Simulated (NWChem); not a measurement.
# the pair BH2SClO···CH3F, step by step

We compute a single-point energy (singlet CH5BClFOS, HF/6-31+G*), then the energy (singlet BH2SClO, HF/6-31+G*), then a single-point energy (singlet CH3F, HF/6-31+G*), then a single-point energy (singlet BH2SClO, HF/6-31+G*), then the energy (singlet CH3F, HF/6-31+G*) of CH5BClFOS and its partners. 

The calculation is run with NWChem 7.3.0.

## (1) The molecule

CH5BClFOS: 11 atoms, total charge 0, spin state singlet. The two molecules were placed rigidly side by side, at 1 times their contact distance; the pair isn't optimised.

Bond lengths: O1–B2 1.348 Å, B2–S3 1.800 Å, B2–Cl4 1.770 Å, C7–F8 1.376 Å, O1–H5 0.962 Å, S3–H6 1.344 Å, C7–H9 1.092 Å, C7–H10 1.092 Å, C7–H11 1.092 Å. Some angles: O1–B2–S3 121.5°, O1–B2–Cl4 120.9°, S3–B2–Cl4 117.6°, B2–O1–H5 113.2°, B2–S3–H6 94.9°, F8–C7–H9 109.1°, F8–C7–H10 109.1°, F8–C7–H11 109.1°, H9–C7–H10 109.9°, H9–C7–H11 109.9°.

## (2) The energy at HF/6-31+G(d) (spherical functions) (run 1)

mymol.nw reads:

```
start mymol
title "CH5BClFOS"
memory total 2200 mb

geometry units atomic noautosym nocenter noautoz
   O   0.55690229  1.73603470 -1.17072313
   B  -0.45221146 -0.39255281 -0.19883698
   S   0.61605072 -1.67322020  2.76557639
   Cl -2.88693460 -2.02829974 -1.80774981
   H  -0.18009090  2.21715897 -2.76092766
   H   2.34628396  0.14091688  3.17262340
   C  -7.75709897 -4.65241123  3.34912382
   F  -7.86366063 -2.78082648  5.15207372
   H  -7.57778286 -6.48281885  4.28614452
   H  -6.12237249 -4.32482721  2.13183784
   H  -9.48816369 -4.60649089  2.22551156
end

basis spherical bse
   * library 6-31+G*
end

scf
   thresh 1e-08
   maxiter 80
   print low
end

task scf
```

Started as:

```
nwchem mymol.nw > mymol.out
```

The log of the run:

```text
[...]
  functions       =   126
[...]
  wavefunction    = RHF
[...]
         Total SCF energy =  -1096.872729820454
      One-electron energy =  -2151.111323571332
      Two-electron energy =    734.989975141803
 Nuclear repulsion energy =    319.248618609075
        Time for solution =     31.5s
 Task  times  cpu:       32.1s     wall:       32.1s
[...]
```

Wall time 33 s (1 thread of Intel Xeon 6975P-C (Granite Rapids), shared host); peak memory 0.1 GiB.

## (3) BH2SClO: a single-point energy at HF/6-31+G(d) (spherical functions) (run 2)

input.nw reads:

```
START input
TITLE "BClH2OS"
memory stack 880 mb heap 220 mb global 1100 mb
charge 0
GEOMETRY units angstrom noautosym nocenter noautoz
  O      0.294700     0.918670    -0.619520
  B     -0.239300    -0.207730    -0.105220
  S      0.326000    -0.885430     1.463480
  Cl    -1.527700    -1.073330    -0.956620
  H     -0.095300     1.173270    -1.461020
  H      1.241600     0.074570     1.678880
END
BASIS "ao basis" spherical bse
  * library 6-31+G*
END
SCF
  thresh 1e-08
  maxiter 80
  print low
END
TASK scf
```

Started as:

```
nwchem input.nw > input.out
```

The log of the run:

```text
[...]
  functions       =    84
[...]
  wavefunction    = RHF
[...]
         Total SCF energy =   -957.830806459280
      One-electron energy =  -1692.413695691828
      Two-electron energy =    548.922040953110
 Nuclear repulsion energy =    185.660848279437
        Time for solution =     12.4s
 Task  times  cpu:       12.8s     wall:       12.8s
[...]
```

Run time: 14 s. Hardware: 1 thread of Intel Xeon 6975P-C (Granite Rapids), shared host; peak memory 0.1 GiB.

## (4) CH3F: a single-point energy at HF/6-31+G(d) (spherical functions) (run 3)

job.nw reads:

```
start job
memory 2200 mb
charge 0

geometry units atomic noautosym nocenter noautoz
  C     -7.75709897    -4.65241123     3.34912382
  F     -7.86366063    -2.78082648     5.15207372
  H     -7.57778286    -6.48281885     4.28614452
  H     -6.12237249    -4.32482721     2.13183784
  H     -9.48816369    -4.60649089     2.22551156
end

basis spherical bse
  * library 6-31+G*
end

scf
  singlet
  rhf
  thresh 1e-08
  maxiter 80
  print low
end

task scf energy
```

Started as:

```
nwchem job.nw > job.out
```

The log of the run:

```text
[...]
  functions       =    42
[...]
  wavefunction    = RHF
[...]
         Total SCF energy =   -139.042309147269
      One-electron energy =   -266.414207828275
      Two-electron energy =     89.920709719353
 Nuclear repulsion energy =     37.451188961653
        Time for solution =      0.8s
 Task  times  cpu:        0.8s     wall:        0.8s
[...]
```

It took 1.4 s on 1 thread of Intel Xeon 6975P-C (Granite Rapids), shared host; peak memory 0.1 GiB.

## (5) BH2SClO among ghost functions: the energy at HF/6-31+G(d) (spherical functions, with ghost functions) (run 4)

struct.nw reads:

```
start struct
title "BClH2OS hf"
memory total 2200 mb

geometry units au noautosym nocenter noautoz
  O      0.55690229     1.73603470    -1.17072313
  B     -0.45221146    -0.39255281    -0.19883698
  S      0.61605072    -1.67322020     2.76557639
  Cl    -2.88693460    -2.02829974    -1.80774981
  H     -0.18009090     2.21715897    -2.76092766
  H      2.34628396     0.14091688     3.17262340
  bqC     -7.757099    -4.652411     3.349124
  bqF     -7.863661    -2.780826     5.152074
  bqH     -7.577783    -6.482819     4.286145
  bqH     -6.122372    -4.324827     2.131838
  bqH     -9.488164    -4.606491     2.225512
end

basis "ao basis" spherical bse
  O library 6-31+G*
  B library 6-31+G*
  S library 6-31+G*
  Cl library 6-31+G*
  H library 6-31+G*
  bqC library C 6-31+G*
  bqF library F 6-31+G*
  bqH library H 6-31+G*
end

scf
  thresh 1e-08
  maxiter 80
  noprint "final vectors analysis"
end

task scf energy
```

Started as:

```
nwchem struct.nw > struct.out
```

The log of the run:

```text
[...]
  functions       =   126
[...]
  wavefunction    = RHF
[...]
         Total SCF energy =   -957.830926192086
      One-electron energy =  -1692.412836247919
      Two-electron energy =    548.921075224969
 Nuclear repulsion energy =    185.660834830864
        Time for solution =     30.3s
[...]
```

Wall time 32 s (1 thread of Intel Xeon 6975P-C (Granite Rapids), shared host); peak memory 0.1 GiB.

## (6) CH3F among ghost functions: the energy at HF/6-31+G(d) (spherical functions, with ghost functions) (run 5)

input.nw reads:

```
start input
memory 2200 mb
geometry units angstrom noautosym nocenter noautoz
  C     -4.104880    -2.461950     1.772280
  F     -4.161270    -1.471550     2.726360
  H     -4.009990    -3.430560     2.268130
  H     -3.239820    -2.288600     1.128120
  H     -5.020920    -2.437650     1.177690
  bqO      0.294700     0.918670    -0.619520
  bqB     -0.239300    -0.207730    -0.105220
  bqS      0.326000    -0.885430     1.463480
  bqCl    -1.527700    -1.073330    -0.956620
  bqH     -0.095300     1.173270    -1.461020
  bqH      1.241600     0.074570     1.678880
end
basis spherical bse
  C library 6-31+G*
  F library 6-31+G*
  H library 6-31+G*
  bqO library O 6-31+G*
  bqB library B 6-31+G*
  bqS library S 6-31+G*
  bqCl library Cl 6-31+G*
  bqH library H 6-31+G*
end
scf
  singlet
  rhf
  thresh 1e-08
  maxiter 80
  print low
end
task scf energy
```

Started as:

```
nwchem input.nw > input.out
```

The log of the run:

```text
[...]
  functions       =   126
[...]
  wavefunction    = RHF
[...]
         Total SCF energy =   -139.042373707197
      One-electron energy =   -266.414633098684
      Two-electron energy =     89.921067763692
 Nuclear repulsion energy =     37.451191627795
        Time for solution =     19.0s
 Task  times  cpu:       19.2s     wall:       19.2s
[...]
```

Run time: 20 s. Hardware: 1 thread of Intel Xeon 6975P-C (Granite Rapids), shared host; peak memory 0.1 GiB.

## (7) What came out

```
                                                                                                                   quantity           value
                                                                                            run 1, HF/6-31+G*: total energy  -1096.87273 Eh
                                                                                                      BH2SClO: total energy   -957.83081 Eh
                                                                                                         CH3F: total energy   -139.04231 Eh
                                                                                BH2SClO among ghost functions: total energy   -957.83093 Eh
                                                                               BH2SClO among ghost functions: dipole moment          1.91 D
                                                                                   CH3F among ghost functions: total energy   -139.04237 Eh
              interaction energy of the rigid parts BH2SClO and CH3F (parts in their own basis; closest atoms 2.96 Å apart)        0.010 eV
interaction energy of the rigid parts BH2SClO and CH3F (parts in the whole basis, counterpoise; closest atoms 2.96 Å apart)        0.016 eV
```

The interaction energy of the rigid parts BH2SClO and CH3F (parts in their own basis; closest atoms 2.96 Å apart) is 0.01 eV (1.0 kJ/mol). Without counterpoise this holds the superposition error of the basis. The interaction energy of the rigid parts BH2SClO and CH3F (parts in the whole basis, counterpoise; closest atoms 2.96 Å apart) is 0.02 eV (0.4 kcal/mol). The basis-set superposition error is 0.5 kJ/mol.
